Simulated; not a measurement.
# Ir3W: a trial structure relaxed, part 3 of 3

Where does this trial cell of Ir3W go when cell and atoms are let free?

DFT PBE, scalar-relativistic, plane waves, PAW. The steps go on from the part before.

**6. Changed: occupations.method cold**

input.yaml

```yaml
crystal:
  lattice:
    - [3.8441268994, 0.0, 0.0]
    - [0.0, 3.8441268994, 0.0]
    - [0.0, 0.0, 5.8208722543]
  atoms:
    - { symbol: Ir, position: [0.0, 0.5, 0.6963337304] }
    - { symbol: Ir, position: [0.5, 0.0, 0.6963337304] }
    - { symbol: Ir, position: [0.0, 0.0, 0.0143530947] }
    - { symbol: W, position: [0.0, 0.0, 0.4192092944] }
basis:
  ecutwfc: 420
kpoints:
  mp_grid: { grid: [12, 12, 8] }
hamiltonian:
  xc: pbe
scf:
  occupations: { method: cold, width: 0.1 }
output:
  forces: true
  eigenvalues: true
  stress: true
```

Started as:

```bash
$ dft run input.yaml --threads 4 --pin off --max-ram 8192MiB --backend cpu --events-out ev --progress --plain --runs-dir out
```

Standard output (excerpt; [...] marks lines left out):

```text
Warning: RAYON_NUM_THREADS=4 ignored (pool sized by the plan → 4); use --threads N
[...]
Pseudopotentials: kind: paw
Pseudopotential: Ir, paw, valence charge 17, recommended cutoff 420 eV (normal), Ir.paw
Pseudopotential: W, paw, valence charge 14, recommended cutoff 420 eV (normal), W.paw
Functional definition: PBE
[...]
Crystal: 4 atoms, lattice volume = 86.017 Å³
[...]
--- Forces (eV/Å), atoms counted from 1 ---
  atom   1  Ir     0.00000000     0.00000000    -0.00595967
  atom   2  Ir     0.00000000     0.00000000    -0.00595967
  atom   3  Ir     0.00000000     0.00000000    -0.00839017
  atom   4  W     -0.00000000     0.00000000     0.02030662
[...]
--- Stress (GPa, compression-positive) ---
        0.002015       0.000000      -0.000000
        0.000000       0.002015       0.000000
       -0.000000       0.000000      -0.088525
  P = ⅓ Tr σ = -0.0282 GPa (-0.282 kbar)
--- Band table (eV; the first three rows and the last of 140) ---
[...]
```

Wall time 8.8 s (4 threads of Intel Xeon Platinum 8259CL at 2.50GHz (Skylake/Cascade Lake), shared host); peak memory 0.63 GiB.

```csv
run,ending,energy change,pressure (GPa),gap (eV),force (eV/Å),cycles,time
step 5,converged,0,0.0,0.00,0.00,-,54 s
variant,converged,+0.1 meV/atom (σ→0),0.0,0.00,0.02,8,8.8 s
```

Changing the smearing hardly moves the energy: +0.1 meV/atom.

**7. Outcome**

What follows sums up all 3 parts. Changes of volume or cell count from the first structure of part 1.

| quantity | value |
| --- | --- |
| symmetry at the end (tolerance 0.05 Å) | space group P4mm (No. 99) |
| conventional cell | a = 3.844 Å, b = 3.844 Å, c = 5.821 Å, α = 90.00°, β = 90.00°, γ = 90.00° |
| volume | 21.50 Å³/atom |
| energy over the elements | +1.02 eV/atom |
| gap on the mesh | none (metal) |

The symmetry goes from space group Cmm2 (No. 35) to space group P4mm (No. 99), and the volume per atom grows by 19.9 % from the first guess. The formation energy is positive, so the separate elements lie lower. No finished test with a distortion of lower symmetry is shown, so the end may be a saddle point. Spin-orbit coupling is left out for Ir, W. Where forces pass 15 eV/Å atoms stand far too close, the PAW spheres overlap strongly and those numbers are rough. Other magnetic orders were not searched.
